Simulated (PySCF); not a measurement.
# CH₆B₂O: spin-spin couplings at several levels of theory, part 3 of 3

PySCF 2.14.0. Atoms count from 0. The steps go on from the part before.

## (10) Indirect couplings: B3LYP/pcJ-0

The job: settings as JSON, then the geometry in Å.

```
{"job": {"kind": "j", "xc": "B3LYP", "basis": "pcJ-0"}, "charge": 0, "multiplicity": 1}
B      2.231594    -0.387610     0.237608
O      1.056999     0.134421    -0.108633
B     -0.130028     0.651699    -0.462469
C     -1.452259    -0.174274    -0.328057
H      2.614438    -0.251345     1.378302
H      2.874815    -0.982529    -0.598334
H     -0.120371     1.787523    -0.890443
H     -1.922209    -0.280524    -1.321134
H     -1.313819    -1.173830     0.108237
H     -2.180576     0.387229     0.281577
```

Method: B3LYP/pcJ-0 indirect spin-spin coupling, non-relativistic, gas phase.

Log:

```text
coarse grid: 8064 points
cycle   1  E = -166.3887812775  dE =  1.057e-02  |g| = 6.827e-01  |ddm| = 2.869e+00
cycle   2  E = -166.1866266945  dE =  2.022e-01  |g| = 1.220e+00  |ddm| = 1.320e+00
cycle   3  E = -166.4766665639  dE = -2.900e-01  |g| = 1.403e-01  |ddm| = 8.911e-01
cycle   4  E = -166.4806350859  dE = -3.969e-03  |g| = 4.351e-02  |ddm| = 1.490e-01
cycle   5  E = -166.4810853494  dE = -4.503e-04  |g| = 4.069e-03  |ddm| = 4.095e-02
cycle   6  E = -166.4810903269  dE = -4.978e-06  |g| = 1.324e-03  |ddm| = 6.330e-03
final grid: 77064 points
cycle   7  E = -166.4595533925  dE = -4.966e-05  |g| = 4.152e-03  |ddm| = 9.168e-03
cycle   8  E = -166.4595527043  dE =  6.882e-07  |g| = 3.553e-03  |ddm| = 6.067e-03
cycle   9  E = -166.4595556870  dE = -2.983e-06  |g| = 8.007e-04  |ddm| = 3.820e-03
cycle  10  E = -166.4595557959  dE = -1.089e-07  |g| = 4.077e-04  |ddm| = 7.275e-04
cycle  11  E = -166.4595558266  dE = -3.066e-08  |g| = 1.944e-05  |ddm| = 2.845e-04
cycle  12  E = -166.4595558266  dE = -9.459e-11  |g| = 4.701e-06  |ddm| = 2.833e-05
converged SCF energy = -166.4595558266

Indirect spin-spin couplings (Hz)
  i      j    bonds     total        FC       PSO       DSO        SD
  0 B    1 O    1    -13.479   -19.812     6.933    -0.101    -0.500
  0 B    2 B    2      3.305     3.920    -0.249    -0.373     0.007
  0 B    3 C    3      0.431     0.515     0.010    -0.102     0.008
  0 B    4 H    1    141.473   141.558    -1.016     0.698     0.232
  0 B    5 H    1    141.663   141.750    -1.018     0.698     0.232
  0 B    6 H    3      1.513     1.891     0.220    -0.597    -0.001
  0 B    7 H    4     -0.563    -0.328     0.187    -0.417    -0.005
  0 B    9 H    4     -0.518    -0.282     0.196    -0.429    -0.004
  1 O    2 B    1    -14.742   -20.368     6.192    -0.126    -0.440
  1 O    3 C    2     -1.282    -1.906     0.615     0.009         -
  1 O    4 H    2     -4.494    -5.553     0.930     0.130         -
  1 O    5 H    2     -4.409    -5.468     0.928     0.131         -
  1 O    6 H    2     -7.213    -8.127     0.816     0.098         -
  1 O    7 H    3     -2.373    -2.539     0.009     0.157         -
  1 O    8 H    3     -3.868    -4.063     0.216    -0.020         -
  1 O    9 H    3     -2.825    -3.001     0.010     0.166         -
  2 B    3 C    1     47.694    49.029    -1.830     0.198     0.297
  2 B    4 H    3      1.216     1.585     0.192    -0.559    -0.002
  2 B    5 H    3      1.182     1.549     0.190    -0.555    -0.002
  2 B    6 H    1    139.680   139.613    -1.057     0.934     0.190
  2 B    7 H    2     -4.044    -3.984    -0.044    -0.159     0.143
  2 B    8 H    2     -6.564    -6.225    -0.094    -0.285     0.040
  2 B    9 H    2     -4.118    -4.010    -0.077    -0.164     0.132
  3 C    4 H    4     -0.997    -0.880     0.073    -0.190         -
  3 C    5 H    4     -0.992    -0.876     0.073    -0.190         -
  3 C    6 H    2     13.203    13.471    -0.061    -0.207         -
  3 C    7 H    1    104.000   101.830     1.574     0.596         -
  3 C    8 H    1    112.076   110.114     1.349     0.613         -
  3 C    9 H    1    104.776   102.627     1.555     0.594         -
  4 H    5 H    2     15.265    15.918     1.244    -1.896         -
  4 H    6 H    4     -2.849    -2.263     0.496    -1.083         -
  4 H    7 H    5      0.590     1.069     0.576    -1.055         -
  4 H    9 H    5      1.221     1.567     0.334    -0.680         -
  5 H    6 H    4     -2.849    -2.266     0.490    -1.073         -
  5 H    7 H    5      1.340     1.672     0.306    -0.638         -
  5 H    9 H    5      0.448     0.928     0.584    -1.064         -
  6 H    7 H    3      0.130     0.422     0.326    -0.618         -
  6 H    8 H    3      8.461     9.266     1.353    -2.158         -
  6 H    9 H    3      0.578     0.853     0.275    -0.550         -
  7 H    8 H    2    -13.542   -12.620     1.644    -2.566         -
  7 H    9 H    2    -20.406   -19.599     1.520    -2.327         -
  8 H    9 H    2    -12.883   -11.949     1.655    -2.589         -
```

Run time: 3.9 s. Hardware: 1 thread of Arm Neoverse V1, shared host; peak memory 0.34 GiB.

Key values: J(B0,H4) 141.6 Hz, J(B2,H6) 139.7 Hz, J(C3,H7) 107.0 Hz (means over like pairs).

## (11) Indirect couplings: B3LYP/aug-cc-pVTZ-J

The job, as its differences from that of step 10:

```diff
@@ -1,2 +1,2 @@
-{"job": {"kind": "j", "xc": "B3LYP", "basis": "pcJ-0"}, "charge": 0, "multiplicity": 1}
+{"job": {"kind": "j", "xc": "B3LYP", "basis": "aug-cc-pVTZ-J"}, "charge": 0, "multiplicity": 1}
 B      2.231594    -0.387610     0.237608
```

Method: B3LYP/aug-cc-pVTZ-J indirect spin-spin coupling, non-relativistic, gas phase.

Log:

```text
coarse grid: 8064 points
cycle   1  E = -166.6978003128  dE =  1.972e-01  |g| = 7.301e-01  |ddm| = 5.061e+00
cycle   2  E = -166.4591308939  dE =  2.387e-01  |g| = 1.334e+00  |ddm| = 1.794e+00
cycle   3  E = -166.7920632961  dE = -3.329e-01  |g| = 1.548e-01  |ddm| = 1.247e+00
cycle   4  E = -166.7965411756  dE = -4.478e-03  |g| = 5.273e-02  |ddm| = 1.985e-01
cycle   5  E = -166.7971887663  dE = -6.476e-04  |g| = 6.791e-03  |ddm| = 5.870e-02
cycle   6  E = -166.7972006880  dE = -1.192e-05  |g| = 2.387e-03  |ddm| = 1.771e-02
cycle   7  E = -166.7972021313  dE = -1.443e-06  |g| = 3.563e-04  |ddm| = 5.211e-03
final grid: 77064 points
cycle   8  E = -166.7959813772  dE = -1.942e-04  |g| = 4.937e-03  |ddm| = 2.065e-01
cycle   9  E = -166.7959795554  dE =  1.822e-06  |g| = 5.103e-03  |ddm| = 1.253e-02
cycle  10  E = -166.7959856349  dE = -6.079e-06  |g| = 6.032e-04  |ddm| = 5.364e-03
cycle  11  E = -166.7959856866  dE = -5.167e-08  |g| = 4.022e-04  |ddm| = 1.032e-03
cycle  12  E = -166.7959857158  dE = -2.922e-08  |g| = 5.798e-05  |ddm| = 4.601e-04
cycle  13  E = -166.7959857165  dE = -7.054e-10  |g| = 1.015e-05  |ddm| = 1.009e-04
converged SCF energy = -166.7959857165

Indirect spin-spin couplings (Hz)
  i      j    bonds     total        FC       PSO       DSO        SD
  0 B    1 O    1    -26.428   -32.397     6.484    -0.082    -0.434
  0 B    2 B    2      7.246     7.484     0.065    -0.381     0.077
  0 B    3 C    3      0.469     0.492     0.074    -0.103     0.006
  0 B    4 H    1    160.462   160.478    -1.059     0.605     0.438
  0 B    5 H    1    160.688   160.705    -1.060     0.605     0.438
  0 B    6 H    3      1.616     1.623     0.585    -0.611     0.019
  0 B    7 H    4     -0.364    -0.337     0.404    -0.426    -0.005
  0 B    9 H    4     -0.310    -0.285     0.417    -0.438    -0.003
  1 O    2 B    1    -25.474   -30.833     5.857    -0.110    -0.389
  1 O    3 C    2     -2.577    -3.171     0.584     0.010         -
  1 O    4 H    2     -6.590    -7.532     0.794     0.148         -
  1 O    5 H    2     -6.486    -7.425     0.790     0.149         -
  1 O    6 H    2     -9.474   -10.295     0.707     0.114         -
  1 O    7 H    3     -3.083    -3.203    -0.045     0.165         -
  1 O    8 H    3     -4.037    -4.201     0.182    -0.018         -
  1 O    9 H    3     -3.543    -3.675    -0.041     0.173         -
  2 B    3 C    1     60.039    61.301    -1.779     0.191     0.326
  2 B    4 H    3      1.376     1.392     0.542    -0.572     0.014
  2 B    5 H    3      1.334     1.349     0.539    -0.569     0.014
  2 B    6 H    1    153.474   153.459    -1.215     0.852     0.379
  2 B    7 H    2     -5.214    -5.251     0.039    -0.189     0.187
  2 B    8 H    2     -7.266    -7.001    -0.003    -0.315     0.052
  2 B    9 H    2     -5.218    -5.201     0.005    -0.193     0.171
  3 C    4 H    4     -0.812    -0.794     0.175    -0.193         -
  3 C    5 H    4     -0.804    -0.786     0.175    -0.193         -
  3 C    6 H    2     18.387    18.619    -0.010    -0.221         -
  3 C    7 H    1    122.213   119.895     1.837     0.481         -
  3 C    8 H    1    132.293   130.225     1.572     0.496         -
  3 C    9 H    1    123.119   120.823     1.817     0.478         -
  4 H    5 H    2     21.537    21.647     1.939    -2.049         -
  4 H    6 H    4     -2.016    -1.987     1.086    -1.115         -
  4 H    7 H    5      0.906     0.943     1.045    -1.082         -
  4 H    9 H    5      1.563     1.586     0.676    -0.699         -
  5 H    6 H    4     -2.026    -1.998     1.076    -1.105         -
  5 H    7 H    5      1.654     1.677     0.634    -0.657         -
  5 H    8 H    5      0.160     0.175     0.370    -0.385         -
  5 H    9 H    5      0.765     0.802     1.054    -1.091         -
  6 H    7 H    3      0.384     0.427     0.630    -0.673         -
  6 H    8 H    3      9.342     9.498     2.077    -2.233         -
  6 H    9 H    3      0.801     0.844     0.560    -0.603         -
  7 H    8 H    2    -13.785   -14.055     3.073    -2.804         -
  7 H    9 H    2    -21.115   -21.404     2.858    -2.569         -
  8 H    9 H    2    -13.073   -13.340     3.093    -2.826         -
```

Run time: 48 s. Hardware: 1 thread of Arm Neoverse V1, shared host; peak memory 0.91 GiB.

Key values: J(B0,H4) 160.6 Hz, J(B2,H6) 153.5 Hz, J(C3,H7) 125.9 Hz (means over like pairs).

## (12) J couplings: B3LYP/def2-TZVP

The job, as its differences from that of step 11:

```diff
@@ -1,2 +1,2 @@
-{"job": {"kind": "j", "xc": "B3LYP", "basis": "aug-cc-pVTZ-J"}, "charge": 0, "multiplicity": 1}
+{"job": {"kind": "j", "xc": "B3LYP", "basis": "def2-TZVP"}, "charge": 0, "multiplicity": 1}
 B      2.231594    -0.387610     0.237608
```

Level: B3LYP/def2-TZVP indirect spin-spin coupling, non-relativistic, gas phase.

Log:

```text
coarse grid: 8064 points
cycle   1  E = -166.6945632888  dE =  2.034e-01  |g| = 7.304e-01  |ddm| = 2.358e+00
cycle   2  E = -166.4513503283  dE =  2.432e-01  |g| = 1.339e+00  |ddm| = 1.077e+00
cycle   3  E = -166.7897651048  dE = -3.384e-01  |g| = 1.543e-01  |ddm| = 7.234e-01
cycle   4  E = -166.7943095680  dE = -4.544e-03  |g| = 5.090e-02  |ddm| = 1.055e-01
cycle   5  E = -166.7949245747  dE = -6.150e-04  |g| = 6.704e-03  |ddm| = 3.479e-02
cycle   6  E = -166.7949366378  dE = -1.206e-05  |g| = 2.297e-03  |ddm| = 6.922e-03
cycle   7  E = -166.7949380057  dE = -1.368e-06  |g| = 3.282e-04  |ddm| = 1.909e-03
final grid: 77064 points
cycle   8  E = -166.7927765941  dE = -6.022e-05  |g| = 4.258e-03  |ddm| = 8.914e-02
cycle   9  E = -166.7927748021  dE =  1.792e-06  |g| = 4.988e-03  |ddm| = 7.069e-03
cycle  10  E = -166.7927808142  dE = -6.012e-06  |g| = 2.560e-04  |ddm| = 3.174e-03
cycle  11  E = -166.7927808215  dE = -7.238e-09  |g| = 2.029e-04  |ddm| = 2.837e-04
cycle  12  E = -166.7927808296  dE = -8.091e-09  |g| = 5.761e-05  |ddm| = 1.229e-04
cycle  13  E = -166.7927808302  dE = -6.091e-10  |g| = 1.030e-05  |ddm| = 3.800e-05
converged SCF energy = -166.7927808302

Indirect spin-spin couplings (Hz)
  i      j    bonds     total        FC       PSO       DSO        SD
  0 B    1 O    1    -27.017   -32.499     5.985    -0.082    -0.421
  0 B    2 B    2      6.967     7.292    -0.026    -0.381     0.081
  0 B    3 C    3      0.417     0.460     0.055    -0.104     0.006
  0 B    4 H    1    151.759   151.779    -0.991     0.622     0.348
  0 B    5 H    1    151.986   152.007    -0.992     0.622     0.349
  0 B    6 H    3      1.300     1.425     0.472    -0.610     0.013
  0 B    7 H    4     -0.407    -0.305     0.327    -0.425    -0.005
  0 B    9 H    4     -0.360    -0.258     0.338    -0.437    -0.003
  1 O    2 B    1    -25.864   -30.807     5.429    -0.110    -0.376
  1 O    3 C    2     -2.631    -3.231     0.589     0.011         -
  1 O    4 H    2     -6.263    -7.226     0.816     0.147         -
  1 O    5 H    2     -6.162    -7.122     0.813     0.148         -
  1 O    6 H    2     -8.995    -9.820     0.712     0.113         -
  1 O    7 H    3     -2.700    -2.846    -0.017     0.164         -
  1 O    8 H    3     -3.750    -3.904     0.173    -0.019         -
  1 O    9 H    3     -3.134    -3.295    -0.012     0.173         -
  2 B    3 C    1     61.818    62.945    -1.617     0.187     0.302
  2 B    4 H    3      1.083     1.215     0.429    -0.571     0.009
  2 B    5 H    3      1.044     1.175     0.426    -0.567     0.009
  2 B    6 H    1    145.164   145.104    -1.113     0.873     0.300
  2 B    7 H    2     -5.111    -5.099     0.005    -0.187     0.170
  2 B    8 H    2     -6.946    -6.647    -0.039    -0.313     0.053
  2 B    9 H    2     -5.102    -5.041    -0.026    -0.191     0.156
  3 C    4 H    4     -0.771    -0.715     0.138    -0.194         -
  3 C    5 H    4     -0.763    -0.708     0.138    -0.193         -
  3 C    6 H    2     17.056    17.321    -0.043    -0.222         -
  3 C    7 H    1    114.676   112.142     2.028     0.507         -
  3 C    8 H    1    124.561   122.280     1.759     0.521         -
  3 C    9 H    1    115.566   113.055     2.006     0.505         -
  4 H    5 H    2     18.199    18.770     1.454    -2.025         -
  4 H    6 H    4     -1.825    -1.593     0.878    -1.110         -
  4 H    7 H    5      0.571     0.805     0.844    -1.078         -
  4 H    9 H    5      1.185     1.330     0.551    -0.696         -
  5 H    6 H    4     -1.832    -1.602     0.870    -1.100         -
  5 H    7 H    5      1.269     1.406     0.517    -0.654         -
  5 H    9 H    5      0.450     0.686     0.851    -1.087         -
  6 H    7 H    3      0.215     0.339     0.539    -0.663         -
  6 H    8 H    3      7.443     8.058     1.607    -2.222         -
  6 H    9 H    3      0.586     0.695     0.485    -0.594         -
  7 H    8 H    2    -11.582   -11.428     2.606    -2.760         -
  7 H    9 H    2    -17.837   -17.800     2.487    -2.524         -
  8 H    9 H    2    -10.976   -10.812     2.619    -2.783         -
```

Run time: 15 s. Hardware: 1 thread of Arm Neoverse V1, shared host; peak memory 0.65 GiB.

The basis is not made for couplings: without tight functions at the nuclei these values are rough.

Key values: J(B0,H4) 151.9 Hz, J(B2,H6) 145.2 Hz, J(C3,H7) 118.3 Hz (means over like pairs).

## (13) Side by side: spin-spin couplings

Couplings (Hz), each a mean over the pairs like the one named, with basis size and wall time:

```csv
run,B0–H4,B2–H6,C3–H7,B2–C3,B0–O1,O1–B2,C3–H6,functions,time
LDA/pcJ-1,122.9,117.9,96.4,42.3,-15.6,-15.6,13.6,168,10 s
PBE/pcJ-1,147.7,141.8,114.7,54.1,-20.2,-19.7,15.1,168,13 s
KT2/pcJ-1,156.4,149.4,119.9,44.2,-10.4,-9.9,19.0,168,13 s
PBE0/pcJ-1,149.2,143.1,117.7,57.8,-24.1,-23.5,15.5,168,15 s
B97-2/pcJ-1,152.6,145.3,112.5,60.5,-27.8,-26.6,15.5,168,14 s
CAM-B3LYP/pcJ-1,154.8,148.1,122.7,59.4,-25.6,-24.8,17.4,168,28 s
BHandHLYP/pcJ-1,164.6,157.1,133.9,67.5,-30.6,-29.5,18.2,168,19 s
B3LYP/pcJ-0,141.6,139.7,107.0,47.7,-13.5,-14.7,13.2,70,3.9 s
B3LYP/aug-cc-pVTZ-J,160.6,153.5,125.9,60.0,-26.4,-25.5,18.4,304,48 s
B3LYP/def2-TZVP,151.9,145.2,118.3,61.8,-27.0,-25.9,17.1,160,15 s
```

## (14) What came out

What follows sums up all 3 parts.

| quantity | value |
| --- | --- |
| rotational constants (main isotopes) | 29.90, 4.14, 3.85 GHz |
| largest coupling of the table (LDA/pcJ-1) | ¹J(B,H) B0–H4, 122.9 Hz |
| range of J(B0,H4), mean over like pairs | 122.9 to 164.6 Hz |

**Reading.** Single values in the summary come from the first run of each kind that ended normally (LDA/pcJ-1), which need not be the best level. Relaxing lowered the energy by 0.124 eV in 4 steps; the close pair that moved most is B0–H5, from 1.158 to 1.211 Å. Of the pairs tabulated at LDA/pcJ-1, B0–H4 (mean over like pairs) couples most strongly (122.9 Hz; Fermi contact 122.8 Hz). Couplings across rotatable bonds belong to this one conformer; where others are populated, the observed values are averages. The coupling B0–H4, as a mean over pairs of its kind, runs from 122.9 Hz (LDA/pcJ-1) to 164.6 Hz (BHandHLYP/pcJ-1). Couplings from bases without tight functions are rough.
